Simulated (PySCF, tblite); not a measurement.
# C6H8F2Ge: geometry, infrared bands and NMR shifts

Aim: predict the infrared bands and NMR shifts of C6H8F2Ge (`C[C@]1(F)C=CC(F)=[CH][GeH2]1`).

Programs: tblite 0.8.0 and PySCF 2.14.0, with density-fitted response routines of our own. Each step states its level of theory. These are calculated values for one molecule in the gas phase, unless marked as measured. Atoms count from 0, in the outputs and in this text.

## Step 1: Starting geometry

17 atoms, charge 0, multiplicity 1; geometry from: force field or distance geometry start.

Bonds of the start (Å): C0–C1 1.51, C1–F2 1.37, C1–C3 1.46, C3–C4 1.29, C4–C5 1.42, C5–F6 1.36, C5–C7 1.31, C7–Ge8 1.91, Ge8–C1 1.93, C0–H9 1.11, C0–H10 1.12, C0–H11 1.13, C3–H12 1.13, C4–H13 1.13, C7–H14 1.07, Ge8–H15 1.56, Ge8–H16 1.57.

## Step 2: Relaxing the molecule with GFN2-xTB

Job settings and geometry (Å):

```
{"job": {"kind": "relax", "xc": "GFN2-xTB", "basis": "xTB"}, "charge": 0, "multiplicity": 1}
C     -2.123700    -0.099100     0.496000
C     -0.972200     0.074500    -0.466800
F     -1.394200     0.272800    -1.750800
C     -0.164300    -1.146400    -0.449800
C      1.080700    -1.369100    -0.193100
C      2.122100    -0.463000     0.138300
F      3.400700    -0.879300     0.357300
C      1.880700     0.821800     0.255300
Ge     0.153000     1.577600    -0.021500
H     -2.527700     0.844300     0.906600
H     -1.804100    -0.816400     1.297100
H     -2.925700    -0.653600    -0.076500
H     -0.763000    -2.075500    -0.677800
H      1.410900    -2.446100    -0.271800
H      2.681100     1.481700     0.511700
H     -0.354800     2.379900     1.215000
H      0.293400     2.507900    -1.279100
```

On the command line:

```bash
OMP_NUM_THREADS=1 python probes_run.py task.json out
```

The driver reads the jobs from task.json and runs them one after another.

The program printed:

```text
step      E/eV     max force
  0    -768.35743    4.094
  1    -768.66560    2.767
  2    -768.79158    0.804
  3    -768.84709    0.500
  4    -768.88597    0.480
  5    -768.91338    0.536
  6    -768.93187    0.379
  7    -768.94362    0.286
  8    -768.95322    0.213
  9    -768.96065    0.252
 10    -768.96591    0.153
 11    -768.96895    0.120
 12    -768.97055    0.109
 13    -768.97186    0.109
 14    -768.97331    0.091
 15    -768.97493    0.130
 16    -768.97651    0.104
 17    -768.97796    0.096
 18    -768.97945    0.116
 19    -768.98111    0.116
 20    -768.98277    0.121
 21    -768.98431    0.102
 22    -768.98597    0.123
 23    -768.98802    0.131
 24    -768.99067    0.151
 25    -768.99396    0.145
 26    -768.99751    0.137
 27    -769.00038    0.125
 28    -769.00206    0.093
 29    -769.00328    0.077
 30    -769.00456    0.095
 31    -769.00582    0.110
 32    -769.00748    0.117
 33    -769.00933    0.086
 34    -769.01169    0.089
 35    -769.01299    0.095
 36    -769.01527    0.111
 37    -769.01710    0.100
 38    -769.01865    0.073
 39    -769.01962    0.102
 40    -769.02042    0.101
 41    -769.02147    0.067
 42    -769.02278    0.057
 43    -769.02317    0.046
 44    -769.02369    0.051
 45    -769.02404    0.045
 46    -769.02439    0.039
 47    -769.02463    0.041
 48    -769.02486    0.037
 49    -769.02505    0.032
 50    -769.02519    0.031
 51    -769.02528    0.023
 52    -769.02536    0.020
 53    -769.02545    0.028
 54    -769.02557    0.032
 55    -769.02568    0.022
 56    -769.02577    0.019
 57    -769.02583    0.019
 58    -769.02590    0.027
 59    -769.02597    0.027
 60    -769.02604    0.022
 61    -769.02611    0.023
 62    -769.02618    0.021
 63    -769.02629    0.024
 64    -769.02644    0.030
 65    -769.02661    0.033
 66    -769.02679    0.041
 67    -769.02701    0.038
 68    -769.02728    0.043
 69    -769.02762    0.041
 70    -769.02799    0.051
 71    -769.02842    0.069
 72    -769.02896    0.076
 73    -769.02962    0.070
 74    -769.03025    0.061
 75    -769.03076    0.060
 76    -769.03126    0.063
 77    -769.03177    0.066
 78    -769.03230    0.060
 79    -769.03286    0.051
 80    -769.03341    0.047
 81    -769.03369    0.050
 82    -769.03410    0.046
 83    -769.03465    0.040
 84    -769.03510    0.039
 85    -769.03541    0.034
 86    -769.03568    0.040
 87    -769.03597    0.041
 88    -769.03638    0.058
 89    -769.03690    0.058
 90    -769.03753    0.062
 91    -769.03830    0.063
 92    -769.03888    0.048
 93    -769.03933    0.045
 94    -769.03968    0.039
 95    -769.04002    0.034
 96    -769.04034    0.030
 97    -769.04051    0.020
 98    -769.04056    0.021
 99    -769.04060    0.014
100    -769.04063    0.015
101    -769.04070    0.015
102    -769.04078    0.018
103    -769.04086    0.018
104    -769.04091    0.014
105    -769.04093    0.013
106    -769.04096    0.013
107    -769.04099    0.016
108    -769.04104    0.016
109    -769.04107    0.014
110    -769.04109    0.013
111    -769.04110    0.012
112    -769.04112    0.011
113    -769.04113    0.009
```

Relaxation path: (not every step is listed)

| step | energy from step 0 (eV) | largest force (eV/Å) |
| --- | --- | --- |
| 0 | 0.0000 | 4.0943 |
| 1 | -0.3082 | 2.7667 |
| 2 | -0.4341 | 0.8040 |
| 3 | -0.4897 | 0.4999 |
| 4 | -0.5285 | 0.4805 |
| 5 | -0.5559 | 0.5360 |
| 6 | -0.5744 | 0.3789 |
| 7 | -0.5862 | 0.2861 |
| 8 | -0.5958 | 0.2133 |
| 18 | -0.6220 | 0.1156 |
| 28 | -0.6446 | 0.0928 |
| 38 | -0.6612 | 0.0728 |
| 48 | -0.6674 | 0.0367 |
| 58 | -0.6685 | 0.0266 |
| 68 | -0.6698 | 0.0433 |
| 78 | -0.6749 | 0.0598 |
| 88 | -0.6789 | 0.0583 |
| 98 | -0.6831 | 0.0210 |
| 108 | -0.6836 | 0.0162 |
| 109 | -0.6836 | 0.0136 |
| 110 | -0.6837 | 0.0127 |
| 111 | -0.6837 | 0.0117 |
| 112 | -0.6837 | 0.0114 |
| 113 | -0.6837 | 0.0088 |

Close pairs (by a distance rule), those that changed most:

| bond | before (Å) | after (Å) | change (Å) |
| --- | --- | --- | --- |
| C1–Ge8 | 1.930 | 2.001 | +0.071 |
| Ge8–H16 | 1.571 | 1.502 | -0.068 |
| Ge8–H15 | 1.559 | 1.503 | -0.056 |
| C4–H13 | 1.129 | 1.082 | -0.047 |
| C3–H12 | 1.129 | 1.082 | -0.046 |
| C0–H11 | 1.131 | 1.089 | -0.042 |
| C3–C4 | 1.291 | 1.332 | +0.042 |
| C1–F2 | 1.366 | 1.405 | +0.039 |

The next job starts from the end point, and lists it.

## Step 3: Harmonic vibrations with GFN2-xTB

Job settings and geometry (Å):

```
{"job": {"kind": "ir", "xc": "GFN2-xTB", "basis": "xTB"}, "charge": 0, "multiplicity": 1}
C     -1.936372    -0.168574     0.655479
C     -0.981682     0.072579    -0.509124
F     -1.762753     0.327765    -1.648717
C     -0.198654    -1.172586    -0.762805
C      1.046670    -1.414000    -0.356187
C      1.940688    -0.482369     0.301565
F      3.076303    -1.077894     0.745994
C      1.802831     0.835123     0.457622
Ge     0.184170     1.668803    -0.198836
H     -2.597976     0.689371     0.765857
H     -1.361903    -0.297227     1.570792
H     -2.539414    -1.058620     0.482087
H     -0.745073    -1.943933    -1.290119
H      1.484072    -2.387881    -0.532900
H      2.607984     1.386648     0.917049
H     -0.432539     2.562079     0.840449
H      0.406649     2.472746    -1.448117
```

The program printed:

```text
mode    cm-1     km/mol
  1      41.2      2.67
  2     154.6      0.43
  3     173.9      2.05
  4     204.3      0.50
  5     220.0      0.80
  6     247.4      8.78
  7     260.6      5.39
  8     329.9     10.09
  9     340.9     10.39
 10     390.4      1.69
 11     400.0     11.29
 12     445.3     54.82
 13     518.4      5.11
 14     579.2      8.54
 15     601.7     13.19
 16     611.3     46.37
 17     660.9    111.93
 18     733.4     37.82
 19     766.6     58.59
 20     816.6     65.46
 21     823.2    119.29
 22     872.8      7.76
 23     903.4     34.58
 24     925.4      3.54
 25     964.7     12.82
 26    1059.3     79.60
 27    1072.5     86.89
 28    1105.5     12.31
 29    1148.0      5.96
 30    1218.8     53.58
 31    1234.8      1.06
 32    1361.6     20.96
 33    1387.2     10.67
 34    1464.6      2.16
 35    1479.7      5.80
 36    1620.5     80.52
 37    1678.5     46.51
 38    1962.7    232.57
 39    2019.0    444.85
 40    3013.3     14.93
 41    3018.2     18.15
 42    3021.9     20.91
 43    3054.8      9.39
 44    3074.3     21.93
 45    3080.7      9.59
```

Which atoms move in the most intense modes:

| cm⁻¹ | km/mol | atoms |
| --- | --- | --- |
| 661 | 111.9 | C3 19 %, C4 18 %, H15 15 %, F2 12 % |
| 817 | 65.5 | H14 25 %, H12 16 %, H16 15 %, H15 14 % |
| 823 | 119.3 | H15 35 %, H16 30 %, H14 14 % |
| 1059 | 79.6 | C1 52 %, C0 18 %, H10 15 % |
| 1072 | 86.9 | C5 34 %, H14 33 %, F6 18 % |
| 1620 | 80.5 | C5 53 %, C7 34 % |
| 1963 | 232.6 | H15 51 %, H16 48 % |
| 2019 | 444.9 | H16 50 %, H15 48 % |

## Step 4: Shielding tensors: PBE0/pcSseg-1

Same as in step 3 but for these lines:

```diff
@@ -1,2 +1,2 @@
-{"job": {"kind": "ir", "xc": "GFN2-xTB", "basis": "xTB"}, "charge": 0, "multiplicity": 1}
+{"job": {"kind": "nmr", "xc": "PBE0", "basis": "pcSseg-1"}, "charge": 0, "multiplicity": 1}
 C     -1.936372    -0.168574     0.655479
```

With the program's defaults for keys left out, this is: GIAO PBE0/pcSseg-1 NMR shielding, non-relativistic, gas phase.

The program printed:

```text
coarse grid: 68872 points
cycle   1  E = -2508.9783593071  dE =  5.923e-01  |g| = 1.073e+00  |ddm| = 4.006e+00
cycle   2  E = -2508.8984995552  dE =  7.986e-02  |g| = 1.259e+00  |ddm| = 1.399e+00
cycle   3  E = -2509.0950995625  dE = -1.966e-01  |g| = 1.785e-01  |ddm| = 9.214e-01
cycle   4  E = -2509.1002789514  dE = -5.179e-03  |g| = 7.181e-02  |ddm| = 1.827e-01
cycle   5  E = -2509.1012012301  dE = -9.223e-04  |g| = 1.431e-02  |ddm| = 6.366e-02
cycle   6  E = -2509.1012411023  dE = -3.987e-05  |g| = 5.738e-03  |ddm| = 1.687e-02
cycle   7  E = -2509.1012484388  dE = -7.336e-06  |g| = 1.040e-03  |ddm| = 5.329e-03
final grid: 146472 points
cycle   8  E = -2509.1012331377  dE =  4.528e-08  |g| = 1.354e-03  |ddm| = 3.166e-03
cycle   9  E = -2509.1012325713  dE =  5.663e-07  |g| = 2.063e-03  |ddm| = 2.721e-03
cycle  10  E = -2509.1012335001  dE = -9.287e-07  |g| = 2.920e-04  |ddm| = 1.794e-03
cycle  11  E = -2509.1012335203  dE = -2.022e-08  |g| = 3.830e-05  |ddm| = 2.700e-04
cycle  12  E = -2509.1012335205  dE = -2.310e-10  |g| = 7.314e-06  |ddm| = 3.587e-05
converged SCF energy = -2509.1012335205

GIAO shielding tensors (ppm)
atom      isotropic    diamagn.    paramagn.     s11        s22        s33       span
  0 C      156.946     248.482     -91.536    138.808    150.225    181.806     42.998
  1 C       92.736     247.144    -154.408     55.051     71.617    151.540     96.489
  2 F      366.344     476.782    -110.438    345.577    356.580    396.875     51.299
  3 C       36.224     257.495    -221.272    -71.870     44.506    136.037    207.907
  4 C       60.344     256.175    -195.832    -31.599     67.470    145.161    176.759
  5 C       14.322     251.739    -237.417    -95.115     66.811     71.270    166.386
  6 F      230.692     477.169    -246.477    111.764    283.814    296.499    184.735
  7 C       88.598     263.663    -175.065     -1.327     94.853    172.267    173.594
  8 Ge    1475.079    2754.563   -1279.484   1383.732   1492.603   1548.901    165.169
  9 H       29.879      29.892      -0.013     25.568     28.302     35.766     10.197
 10 H       30.367      30.574      -0.207     26.123     29.620     35.357      9.235
 11 H       29.966      29.765       0.201     26.078     27.740     36.081     10.003
 12 H       25.089      31.654      -6.565     23.174     24.252     27.843      4.669
 13 H       25.849      29.600      -3.752     23.008     25.946     28.593      5.585
 14 H       26.138      29.621      -3.482     23.009     27.666     27.740      4.730
 15 H       27.557      29.439      -1.882     21.553     22.643     38.476     16.923
 16 H       26.990      28.672      -1.682     20.874     21.516     38.580     17.706
```

Wall time 52 s (1 thread of Arm Neoverse V1, shared host); peak memory 1.1 GiB.

Shifts follow as δ = σ(reference) − σ, with reference shieldings (ppm) from runs at the same level and on the same kind of geometry: 1H TMS 31.72, 13C TMS 186.9, 19F CFCl3 170.9, 73Ge GeMe4 1331. The references are single molecules in the gas phase, so shifts against H2O, NH3, PH3, H3PO4 or CFCl3 are not on the usual liquid scales and can be off by tens of ppm. Atoms listed in one row are averaged.

| atoms | environment | σ (ppm) | δ (ppm) |
| --- | --- | --- | --- |
| C5 | fully substituted alkene carbon | 14.3 | 172.6 |
| C3 | alkene CH | 36.2 | 150.7 |
| C4 | alkene CH | 60.3 | 126.6 |
| C7 | alkene CH | 88.6 | 98.3 |
| C1 | allylic fully substituted sp3 carbon bonded to F and Ge | 92.7 | 94.2 |
| C0 | methyl carbon | 156.9 | 30.0 |
| H12 | hydrogen on an alkene CH | 25.09 | 6.63 |
| H13 | hydrogen on an alkene CH | 25.85 | 5.87 |
| H14 | hydrogen on an alkene CH | 26.14 | 5.58 |
| H16 | hydrogen on a germanium bonded to 2 C, in a 6-membered ring | 26.99 | 4.73 |
| H15 | hydrogen on a germanium bonded to 2 C, in a 6-membered ring | 27.56 | 4.16 |
| H9, H10, H11 | hydrogen on a methyl carbon | 30.07 | 1.65 |
| F6 | vinylic fluorine | 230.7 | -59.7 |
| F2 | fluorine on an sp3 carbon | 366.3 | -195.4 |
| Ge8 | germanium bonded to 2 C, 2 H, in a 6-membered ring | 1475 | -144 |

The run also stored atomic charges by several schemes (e):

| atoms | Mulliken | IAO | Hirshfeld | ESP fit |
| --- | --- | --- | --- | --- |
| C0 | -0.18 | -0.42 | -0.13 | -0.55 |
| C1 | -0.20 | 0.09 | 0.03 | 0.43 |
| F2 | -0.34 | -0.33 | -0.13 | -0.28 |
| C3 | -0.02 | -0.14 | -0.04 | -0.36 |
| C4 | -0.19 | -0.19 | -0.06 | -0.16 |
| C5 | 0.32 | 0.30 | 0.09 | 0.35 |
| F6 | -0.29 | -0.28 | -0.09 | -0.21 |
| C7 | -0.46 | -0.47 | -0.17 | -0.52 |
| Ge8 | 0.61 | 0.64 | 0.34 | 0.40 |

Mayer bond orders: C0–C1 1.00, C1–F2 0.79, C1–C3 0.97, C3–C4 1.82, C4–C5 1.11, C5–F6 0.89, C5–C7 1.80, C7–Ge8 0.86, Ge8–C1 0.83.

Ring of atoms C1, C3, C4, C5, C7, Ge8: NICS(0) -0.2, NICS(1) -1.2, NICS(1)zz 4.5 ppm (means of both faces).

## Step 5: Summary of results

```
                                                              quantity                                      value
                             strongest single infrared mode (GFN2-xTB)                      2019 cm⁻¹, 445 km/mol
                                          zero-point energy (GFN2-xTB)                              73.0 kcal/mol
                                13C shifts against TMS (PBE0/pcSseg-1)  172.6, 150.7, 126.6, 98.3, 94.2, 30.0 ppm
1H shifts against TMS (PBE0/pcSseg-1, means over atoms taken as alike)     6.63, 5.87, 5.58, 4.73, 4.16, 1.65 ppm
                              19F shifts against CFCl3 (PBE0/pcSseg-1)                          -59.7, -195.4 ppm
                             73Ge shifts against GeMe4 (PBE0/pcSseg-1)                                   -144 ppm
```

In words: Relaxing lowered the energy by 0.684 eV in 113 steps; the close pair that moved most is C1–Ge8, from 1.930 to 2.001 Å. All 45 modes are real, so the xTB geometry is a minimum. The strongest single mode, at 2019 cm⁻¹, moves mainly H16 and H15. Unscaled tight-binding wavenumbers are off by several per cent, some by more. Its intensities can rank the bands wrongly. At PBE0/pcSseg-1: The widest tensor belongs to C3: span 208 ppm, with a paramagnetic part of -221 ppm. Spin-orbit coupling is left out, which matters for shieldings and couplings at and beside the heavy atoms.
